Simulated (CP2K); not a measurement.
# BHOF2 (difluorohydroxyborane) at PM6

Aim: the vertical singlet–triplet gap of BHOF2 (difluorohydroxyborane) at PM6, from 2 runs. 

The calculation is run with CP2K 2026.2.

4 further runs of the same task are left out: 4 set aside as unsound or not needed.

### Step 1. The system as given

The species is BHOF2 (5 atoms), meant as a singlet with charge 0. As SMILES, `OB(F)F`. The coordinates come from a PBE0-D4/def2-TZVP relaxation.

Bond lengths: O1–B2 1.345 Å, B2–F3 1.317 Å, B2–F4 1.327 Å, O1–H5 0.960 Å. Angles: O1–B2–F3 119.5°, O1–B2–F4 122.2°, F3–B2–F4 118.3°, B2–O1–H5 113.5°.

### Step 2. A single-point energy at PM6

Contents of molecule.xyz:

```xyz
5

O      0.038630     1.000750     0.174310
B      0.105760    -0.342460     0.137210
F      0.731030    -0.986880     1.100700
F     -0.439530    -1.051930    -0.843330
H     -0.435890     1.380520    -0.568880
```

Contents of gas.inp:

```
&GLOBAL
 PROJECT_NAME gas
 RUN_TYPE ENERGY
 PRINT_LEVEL MEDIUM
&END

&FORCE_EVAL
 METHOD QS
 &DFT
  &QS
   METHOD PM6
   EPS_DEFAULT 1.0E-10
   &SE
    &COULOMB
     CUTOFF [angstrom] 50
     RC_RANGE [angstrom] 0
    &END
    &EXCHANGE
     CUTOFF [angstrom] 50
     RC_RANGE [angstrom] 0
    &END
   &END
  &END
  &POISSON
   PERIODIC NONE
   POISSON_SOLVER ANALYTIC
  &END
  &SCF
   SCF_GUESS ATOMIC
   EPS_SCF 1.0E-06
   MAX_SCF 80
   ADDED_MOS 8
   &DIAGONALIZATION
    ALGORITHM STANDARD
   &END
   &MIXING
    METHOD DIRECT_P_MIXING
    ALPHA 0.4
   &END
  &END
  &PRINT
   &MOMENTS
    PERIODIC F
    REFERENCE COM
    MAX_MOMENT 1
   &END
   &MO ON
    ENERGIES T
    OCCUPATION_NUMBERS T
    NDIGITS 6
    &EACH
     QS_SCF 0
    &END
    ADD_LAST NUMERIC
   &END
   &HIRSHFELD OFF
   &END
  &END
 &END
 &SUBSYS
  &CELL
   ABC 13.2 14.4 13.9
   PERIODIC NONE
  &END
  &TOPOLOGY
   COORD_FILE_NAME molecule.xyz
   COORD_FILE_FORMAT XYZ
   &CENTER_COORDINATES
   &END
  &END
 &END
&END
```

On the command line:

```console
$ OMP_NUM_THREADS=1 cp2k.psmp gas.inp > gas.out
```

Output:

```text
CP2K| version string:                                       CP2K version 2026.2
[...]
 GLOBAL| Method name                                                        CP2K
[...]
 GLOBAL| Run type                                                         ENERGY
[...]
 *** WARNING in qs_environment.F:2210 :: More added MOs requested than     ***
 *** available. The full set of unoccupied MOs will be used. Use           ***
 *** 'ADDED_MOS -1' to always use all available MOs and to get rid of this ***
[...]
                             - Atoms:                                          5
[...]
                             - Spherical basis functions:                     17
[...]
 Number of electrons:                                                         24
[...]
     1 P_Mix/Diag. 0.40E+00    0.0     0.57884653       -44.1674374151 -4.42E+01
[...]
    16 DIIS/Diag.  0.42E-06    0.0     0.00000092       -48.0593069173 -3.64E-11
  *** SCF run converged in    16 steps ***
  Core-core repulsion energy [eV]:                           1346.78694937390969
  Core Hamiltonian energy [eV]:                             -2212.52811018559487
  Two-electron integral energy [eV]:                         -884.03817519249617
  Electronic energy [eV]:                                   -2654.54719778184290
  Total energy [eV]:                                        -1307.76024840793320
  Atomic reference energy [eV]:                              1296.59091106725759
  Heat of formation [kcal/mol]:                              -257.57105840257191
[...]
 SE_DIPOLE| Moment [Debye]          0.87145887      -1.38282146       1.28920476
 SE_DIPOLE| Derivative [a.u.]       0.00000000       0.00000000       0.00000000
 ENERGY| Total FORCE_EVAL ( QS ) energy [hartree]            -48.059306917345261
[...]
```

Wall time 0.22 s (1 thread of Arm Neoverse V2, shared host).

### Step 3. The triplet

molecule.xyz is that of step 2.

Contents of calc.inp:

```
&FORCE_EVAL
  METHOD Quickstep
  &DFT
    MULTIPLICITY 3
    UKS T
    &QS
      METHOD PM6
      EPS_DEFAULT 1.0E-10
      &SE
        &COULOMB
          CUTOFF [angstrom] 50
          RC_RANGE [angstrom] 0
        &END COULOMB
        &EXCHANGE
          CUTOFF [angstrom] 50
          RC_RANGE [angstrom] 0
        &END EXCHANGE
      &END SE
    &END QS
    &POISSON
      PERIODIC NONE
      POISSON_SOLVER ANALYTIC
    &END POISSON
    &SCF
      SCF_GUESS ATOMIC
      EPS_SCF 1.0E-06
      MAX_SCF 80
      ADDED_MOS 8
      &DIAGONALIZATION
        ALGORITHM STANDARD
      &END DIAGONALIZATION
      &MIXING
        METHOD DIRECT_P_MIXING
        ALPHA 0.4
      &END MIXING
    &END SCF
    &PRINT
      &MOMENTS
        PERIODIC F
        REFERENCE COM
        MAX_MOMENT 1
      &END MOMENTS
      &MO ON
        ENERGIES T
        OCCUPATION_NUMBERS T
        NDIGITS 6
        &EACH
          QS_SCF 0
        &END EACH
        ADD_LAST NUMERIC
      &END MO
      &HIRSHFELD OFF
      &END HIRSHFELD
    &END PRINT
  &END DFT
  &SUBSYS
    &CELL
      ABC 13.2 14.4 13.9
      PERIODIC NONE
    &END CELL
    &TOPOLOGY
      COORD_FILE_NAME molecule.xyz
      COORD_FILE_FORMAT XYZ
      &CENTER_COORDINATES
      &END CENTER_COORDINATES
    &END TOPOLOGY
  &END SUBSYS
&END FORCE_EVAL

&GLOBAL
  PROJECT calc
  RUN_TYPE ENERGY
  PRINT_LEVEL MEDIUM
&END GLOBAL
```

On the command line:

```console
$ OMP_NUM_THREADS=1 cp2k.psmp calc.inp > calc.out
```

Output:

```text
CP2K| version string:                                       CP2K version 2026.2
[...]
 GLOBAL| Method name                                                        CP2K
[...]
 GLOBAL| Run type                                                         ENERGY
[...]
 *** WARNING in qs_environment.F:2191 :: More ADDED_MOs requested for beta ***
 *** spin than available.                                                  ***
 *** WARNING in qs_environment.F:2210 :: More added MOs requested than     ***
 *** available. The full set of unoccupied MOs will be used. Use           ***
 *** 'ADDED_MOS -1' to always use all available MOs and to get rid of this ***
[...]
                             - Atoms:                                          5
[...]
                             - Spherical basis functions:                     17
[...]
 Number of electrons:                                                         13
[...]
     1 P_Mix/Diag. 0.40E+00    0.0     0.60510436       -44.1674374151 -4.42E+01
[...]
    20 DIIS/Diag.  0.41E-06    0.0     0.00000037       -47.8380291367 -7.16E-12
  *** SCF run converged in    20 steps ***
  Core-core repulsion energy [eV]:                           1346.78694937390969
  Core Hamiltonian energy [eV]:                             -2177.57851969414014
  Two-electron integral energy [eV]:                         -941.89480691723509
  Electronic energy [eV]:                                   -2648.52592315275751
  Total energy [eV]:                                        -1301.73897377884805
  Atomic reference energy [eV]:                              1296.59091106725759
  Heat of formation [kcal/mol]:                              -118.71715580818574
[...]
 SE_DIPOLE| Moment [Debye]          0.67481378      -3.44643592       0.73625317
 SE_DIPOLE| Derivative [a.u.]       0.00000000       0.00000000       0.00000000
 ENERGY| Total FORCE_EVAL ( QS ) energy [hartree]            -47.838029136662513
[...]
```

It took 0.24 s on 1 thread of Arm Neoverse V2, shared host.

### Step 4. Results

At PM6:

| quantity | value |
| --- | --- |
| singlet: total energy | -48.05931 Eh |
| singlet: dipole moment | 2.08 D |
| singlet: HOMO energy | -13.65 eV |
| singlet: LUMO energy | 0.94 eV |
| singlet: HOMO–LUMO gap | 14.59 eV |
| singlet: heat of formation | -257.6 kcal/mol |
| triplet: total energy | -47.83803 Eh |
| triplet: dipole moment | 3.59 D |
| triplet: HOMO energy (highest over α and β) | -7.28 eV |
| triplet: LUMO energy (lowest over α and β) | -4.54 eV |
| triplet: heat of formation | -118.7 kcal/mol |
| vertical energy of the triplet above the singlet | 6.021 eV |

**Reading.** At this shape the triplet lies 6.02 eV (581 kJ/mol) above the singlet.
